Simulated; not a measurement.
**CH8NPSi: two torsions**

Program: an electronic-structure code. Level of theory: RKS r2SCAN-D4/def2-SVP. These are calculated values, not measurements.

### 1 The starting structure

SMILES `CN[SiH2]P`, 12 atoms, charge 0, spin multiplicity 1.

Atoms are counted from 1 here; the program's logs count them from 0.

Bond lengths: C1–N2 1.453 Å, C1–H5 1.117 Å, C1–H6 1.111 Å, C1–H7 1.110 Å, N2–Si3 1.743 Å, N2–H8 1.023 Å, Si3–P4 2.300 Å, Si3–H9 1.506 Å, Si3–H10 1.508 Å, P4–H11 1.442 Å, P4–H12 1.443 Å. Angles: N2–C1–H5 114.6°, N2–C1–H6 111.1°, N2–C1–H7 109.7°, H5–C1–H6 107.6°, H5–C1–H7 106.8°, H6–C1–H7 106.7°, C1–N2–Si3 123.5°, C1–N2–H8 113.8°, Si3–N2–H8 116.3°, N2–Si3–P4 114.4°, N2–Si3–H9 106.2°, N2–Si3–H10 108.7°, P4–Si3–H9 112.3°, P4–Si3–H10 104.6°, H9–Si3–H10 110.6°, Si3–P4–H11 93.5°, Si3–P4–H12 92.1°, H11–P4–H12 92.9°.

As a file:

```
C    -0.0002    1.7856   -0.6635
N    -0.3794    0.9520    0.4650
Si    0.3386   -0.6010    0.7981
P     0.0716   -2.1501   -0.8813
H    -0.4773    1.5007   -1.6325
H    -0.2417    2.8533   -0.4721
H     1.0980    1.7292   -0.8179
H    -1.3514    1.0746    0.7597
H    -0.2515   -1.0659    2.1030
H     1.8310   -0.4262    0.9218
H    -1.2543   -2.5191   -0.4507
H     0.6937   -3.1884   -0.0957
```

This geometry comes from a loose relaxation at PBE in a small basis, which is not shown.

### 3 The grid

First coordinate, dihedral C1–N2–Si3–P4: 8 values from −180 to 135 °, periodic. Second coordinate, dihedral N2–Si3–P4–H11: 8 values from −180 to 135 °, periodic.

Nothing else is relaxed (all other coordinates rigid). Energies count from the relaxed molecule at the same level. Points are written as (first, second).

(The set-up runs are not shown.)

### 4 The run at (45°, −180°)

File input.yaml:

```yaml
crystal:
  periodic: [false, false, false]
  atoms:
    - { symbol: C, position_ang: [-0.007614, 1.767287, -0.672459] }
    - { symbol: "N", position_ang: [-0.383233, 0.944188, 0.461421] }
    - { symbol: Si, position_ang: [0.331561, -0.591779, 0.810778] }
    - { symbol: P, position_ang: [2.61111, -0.609413, 0.631887] }
    - { symbol: H, position_ang: [-0.542861, 1.517389, -1.610339] }
    - { symbol: H, position_ang: [-0.178828, 2.836709, -0.461363] }
    - { symbol: H, position_ang: [1.069635, 1.649915, -0.874892] }
    - { symbol: H, position_ang: [-1.333287, 1.100477, 0.785769] }
    - { symbol: H, position_ang: [-0.317905, -1.577231, -0.10544] }
    - { symbol: H, position_ang: [0.067265, -0.952815, 2.239021] }
    - { symbol: H, position_ang: [2.733736, -1.989245, 0.987564] }
    - { symbol: H, position_ang: [2.791061, -0.15637, 1.977318] }
basis:
  gaussian: { orbitals: def2-SVP }
hamiltonian:
  xc: r2scan
  dispersion: d4
output:
  forces: true
```

On the command line:

```console
dft run input.yaml --threads 1 --pin off --max-ram 2560MiB --backend cpu --events-out ev --progress --plain --runs-dir out
```

Q: Estimate wall time and peak memory on 1 thread of Arm Neoverse V2, shared host.

About 7 s, with a peak of 0.15 GiB.
